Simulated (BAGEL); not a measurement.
# singlet GaSiH4O+, step by step

We compute the energy (singlet GaSiH4O+, HF/def2-SVP), then the energy (doublet GaSiH4O, NEVPT2(3,2)/def2-SVP) of GaH4OSi. 

Program for the calculation: BAGEL 1.2.2.

### Step 1. The system as given

GaSiH4O+: 7 atoms, total charge +1, spin state singlet. SMILES of the parent species: `[SiH3][O][GaH]`. The Ga3–H7 distance was set to 3.049 Å, away from the relaxed value. That shape belongs to the parent species and isn't relaxed for this state. At this shape a bond of the SMILES string is far longer than usual.

Bond lengths: Si1–O2 1.632 Å, O2–Ga3 1.793 Å, Si1–H4 1.488 Å, Si1–H5 1.491 Å, Si1–H6 1.488 Å. Angles: Si1–O2–Ga3 142.9°, O2–Si1–H4 109.9°, O2–Si1–H5 111.5°, O2–Si1–H6 109.9°, H4–Si1–H5 108.4°, H4–Si1–H6 108.7°, H5–Si1–H6 108.3°.

### Step 2. A single-point energy at HF/def2-SVP (density fitting with svp-jkfit) (run 1)

Input file input.json:

```json
{ "bagel": [

{
  "title": "molecule",
  "basis": "svp",
  "df_basis": "svp-jkfit",
  "angstrom": true,
  "geometry": [
    { "atom": "Si", "xyz": [   -1.401396,    1.517411,   -1.222472 ] },
    { "atom": "O", "xyz": [   -0.212596,    0.565311,   -0.637572 ] },
    { "atom": "Ga", "xyz": [    1.478004,    0.044911,   -0.930172 ] },
    { "atom": "H", "xyz": [   -2.593296,    0.692411,   -1.556672 ] },
    { "atom": "H", "xyz": [   -0.967996,    2.238111,   -2.453772 ] },
    { "atom": "H", "xyz": [   -1.789996,    2.527211,   -0.201672 ] },
    { "atom": "H", "xyz": [    2.521500,   -1.941000,    1.134400 ] }
  ]
},
{
  "title": "hf",
  "charge": 1
},
{
  "title": "print",
  "file": "orbitals.molden",
  "orbitals": true
}

]}
```

Started as:

```
BAGEL_NUM_THREADS=1 BAGEL input.json > input.out
```

The program printed:

```text
* using 1 threads per process

  ===============================================================
  ===============================================================

  *** Geometry ***

  { "atom" : "Si", "xyz" : [     -2.648255,      2.867491,     -2.310137 ] },
  { "atom" : "O", "xyz" : [     -0.401748,      1.068283,     -1.204836 ] },
  { "atom" : "Ga", "xyz" : [      2.793023,      0.084869,     -1.757770 ] },
  { "atom" : "H", "xyz" : [     -4.900619,      1.308467,     -2.941684 ] },
  { "atom" : "H", "xyz" : [     -1.829247,      4.229417,     -4.636957 ] },
  { "atom" : "H", "xyz" : [     -3.382602,      4.775737,     -0.381105 ] },
  { "atom" : "H", "xyz" : [      4.764944,     -3.667958,      2.143705 ] },

  Number of auxiliary basis functions:      543

  Since a DF basis is specified, we compute 2- and 3-index integrals:
    o Being stored without compression. Storage requirement is 0.031 GB

  Number of basis functions:       84
  Number of electrons      :       57

    * METHOD: MOLECULE                             0.29

  *** RHF ***

  === Nuclear Repulsion ===
   221.1380774911

      * DIIS with orbital gradients will be used.

  === RHF iteration (svp) ===
      0      -2288.32624860          0.01878728           0.09
      1      -2288.11172919          0.03030759           0.09
      2      -2288.55935581          0.00221813           0.09
      3      -2288.56695217          0.00094692           0.08
      4      -2288.56807366          0.00035538           0.08
      5      -2288.56823142          0.00013944           0.08
      6      -2288.56826040          0.00004660           0.09
      7      -2288.56826622          0.00001929           0.09
      8      -2288.56826702          0.00001152           0.08
      9      -2288.56826721          0.00000489           0.09
     10      -2288.56826725          0.00000171           0.09
     11      -2288.56826725          0.00000070           0.09
     12      -2288.56826725          0.00000025           0.09
     13      -2288.56826725          0.00000008           0.08
     14      -2288.56826725          0.00000004           0.08
     15      -2288.56826725          0.00000002           0.08
     16      -2288.56826725          0.00000001           0.08
     17      -2288.56826725          0.00000001           0.08
    * SCF iteration converged.

    * Permanent dipole moment:
           (   -2.775194,     1.707880,    -0.669770) a.u.

    * METHOD: HF                                   1.79

    * METHOD: PRINT                                0.02

  ===============================================================
```

It took 2.2 s on 1 thread of Arm Neoverse V1, shared host; peak memory 0.14 GiB.

### Step 3. Doublet neutral GaSiH4O: the energy at NEVPT2(3,2)/def2-SVP (density fitting with svp-jkfit) (run 2)

Input file nevpt2.json:

```json
{ "bagel" : [

{
  "title" : "molecule",
  "basis" : "svp",
  "df_basis" : "svp-jkfit",
  "angstrom" : true,
  "geometry" : [
    { "atom" : "Si", "xyz" : [      -1.401396,       1.517411,      -1.222472 ] },
    { "atom" : "O", "xyz" : [      -0.212596,       0.565311,      -0.637572 ] },
    { "atom" : "Ga", "xyz" : [       1.478004,       0.044911,      -0.930172 ] },
    { "atom" : "H", "xyz" : [      -2.593296,       0.692411,      -1.556672 ] },
    { "atom" : "H", "xyz" : [      -0.967996,       2.238111,      -2.453772 ] },
    { "atom" : "H", "xyz" : [      -1.789996,       2.527211,      -0.201672 ] },
    { "atom" : "H", "xyz" : [       2.521500,      -1.941000,       1.134400 ] }
  ]
},

{
  "title" : "hf",
  "charge" : 1
},

{
  "title" : "casscf",
  "nstate" : 1,
  "nact" : 2,
  "nclosed" : 27,
  "nspin" : 1,
  "active" : [28, 29],
  "maxiter" : 200,
  "natocc" : true
},

{
  "title" : "nevpt2",
  "nstate" : 1,
  "nact" : 2,
  "nclosed" : 27,
  "nspin" : 1,
  "active" : [28, 29],
  "maxiter" : 200,
  "natocc" : true,
  "ncore" : 15
},

{
  "title" : "print",
  "file" : "orbitals.molden",
  "orbitals" : true
}

]}
```

Started as:

```
BAGEL_NUM_THREADS=1 BAGEL nevpt2.json > nevpt2.out
```

The program printed:

```text
* using 1 threads per process

  ===============================================================
  ===============================================================

  *** Geometry ***

  { "atom" : "Si", "xyz" : [     -2.648255,      2.867491,     -2.310137 ] },
  { "atom" : "O", "xyz" : [     -0.401748,      1.068283,     -1.204836 ] },
  { "atom" : "Ga", "xyz" : [      2.793023,      0.084869,     -1.757770 ] },
  { "atom" : "H", "xyz" : [     -4.900619,      1.308467,     -2.941684 ] },
  { "atom" : "H", "xyz" : [     -1.829247,      4.229417,     -4.636957 ] },
  { "atom" : "H", "xyz" : [     -3.382602,      4.775737,     -0.381105 ] },
  { "atom" : "H", "xyz" : [      4.764944,     -3.667958,      2.143705 ] },

  Number of auxiliary basis functions:      543

  Since a DF basis is specified, we compute 2- and 3-index integrals:
    o Being stored without compression. Storage requirement is 0.031 GB

  Number of basis functions:       84
  Number of electrons      :       57

    * METHOD: MOLECULE                             0.29

  *** RHF ***

  === Nuclear Repulsion ===
   221.1380774911

      * DIIS with orbital gradients will be used.

  === RHF iteration (svp) ===
      0      -2288.32624860          0.01878728           0.09
      1      -2288.11172919          0.03030759           0.08
      2      -2288.55935581          0.00221813           0.09
      3      -2288.56695217          0.00094692           0.08
      4      -2288.56807366          0.00035538           0.08
      5      -2288.56823142          0.00013944           0.08
      6      -2288.56826040          0.00004660           0.08
      7      -2288.56826622          0.00001929           0.08
      8      -2288.56826702          0.00001152           0.08
      9      -2288.56826721          0.00000489           0.08
     10      -2288.56826725          0.00000171           0.08
     11      -2288.56826725          0.00000070           0.08
     12      -2288.56826725          0.00000025           0.08
     13      -2288.56826725          0.00000008           0.08
     14      -2288.56826725          0.00000004           0.08
     15      -2288.56826725          0.00000002           0.09
     16      -2288.56826725          0.00000001           0.08
     17      -2288.56826725          0.00000001           0.08
    * SCF iteration converged.

    * Permanent dipole moment:
           (   -2.775194,     1.707880,    -0.669770) a.u.

    * METHOD: HF                                   1.78

  ---------------------------
      CASSCF calculation
  ---------------------------

    ==== Active orbitals : =====
         Orbital 28
         Orbital 29
    ============================

    * nstate   :      1
    * nclosed  :     27
    * nact     :      2
    * nvirt    :     55
  === CASSCF iteration (svp) ===

    * Using the second-order algorithm

      0  0     -2288.92986041     9.05e-03      0.02

      1  0     -2288.96668066     1.43e-03      0.44

      2  0     -2288.96729560     1.27e-02      0.43

      3  0     -2288.96739351     1.24e-03      0.61

      4  0     -2288.96739652     6.96e-04      0.52

      5  0     -2288.96739712     2.69e-04      0.58

      6  0     -2288.96739735     3.49e-04      0.69

      7  0     -2288.96739779     3.70e-04      0.68

      8  0     -2288.96739813     1.21e-04      0.52

      9  0     -2288.96739816     9.67e-05      0.41

     10  0     -2288.96739817     4.61e-05      0.50

     11  0     -2288.96739818     2.18e-05      0.46

     12  0     -2288.96739818     8.38e-06      0.38

     13  0     -2288.96739818     1.63e-05      0.34
[... 9 lines of this table left out ...]
     18  0     -2288.96739818     1.39e-06      0.28

     19  0     -2288.96739818     7.17e-07      0.29

     20  0     -2288.96739818     7.76e-07      0.28

     21  0     -2288.96739818     7.52e-07      0.29

     22  0     -2288.96739818     1.71e-06      0.28

     23  0     -2288.96739818     9.11e-07      0.29

     24  0     -2288.96739818     5.27e-07      0.28
[... 283 further lines ...]
    166  0     -2288.96739818     2.64e-07      0.28

    167  0     -2288.96739818     4.80e-07      0.29

    168  0     -2288.96739818     2.86e-07      0.28

    169  0     -2288.96739818     5.50e-07      0.29

    170  0     -2288.96739818     3.36e-07      0.30

    171  0     -2288.96739818     4.69e-07      0.29

    172  0     -2288.96739818     3.30e-07      0.28

    173  0     -2288.96739818     4.41e-07      0.29

    174  0     -2288.96739818     2.93e-07      0.28

    175  0     -2288.96739818     4.28e-07      0.29

    176  0     -2288.96739818     3.36e-07      0.28

    177  0     -2288.96739818     4.04e-07      0.29

    178  0     -2288.96739818     3.02e-07      0.28

    179  0     -2288.96739818     4.53e-07      0.29
[... 27 lines of this table left out ...]
    193  0     -2288.96739818     2.49e-07      0.30

    194  0     -2288.96739818     2.30e-06      0.28

    195  0     -2288.96739818     2.87e-07      0.29

    196  0     -2288.96739818     1.19e-06      0.28

    197  0     -2288.96739818     3.38e-07      0.29

    198  0     -2288.96739818     5.34e-07      0.28

    199  0     -2288.96739818     3.66e-07      0.29

  ERROR: EXCEPTION RAISED:  Max iteration reached during the second-order optimization.
```

It took 63 s on 1 thread of Arm Neoverse V1, shared host; peak memory 0.14 GiB.

The iterations ended before the threshold was met.

### Step 4. Results

| quantity | value |
| --- | --- |
| run 1, HF/def2-SVP: total energy | -2288.56827 Eh |
| run 1, HF/def2-SVP: HOMO energy | -15.55 eV |
| run 1, HF/def2-SVP: LUMO energy | -9.11 eV |
| run 1, HF/def2-SVP: HOMO–LUMO gap | 6.44 eV |
| doublet neutral GaSiH4O | no result (not converged) |

**Reading.** 1 of the 2 runs did not end normally.
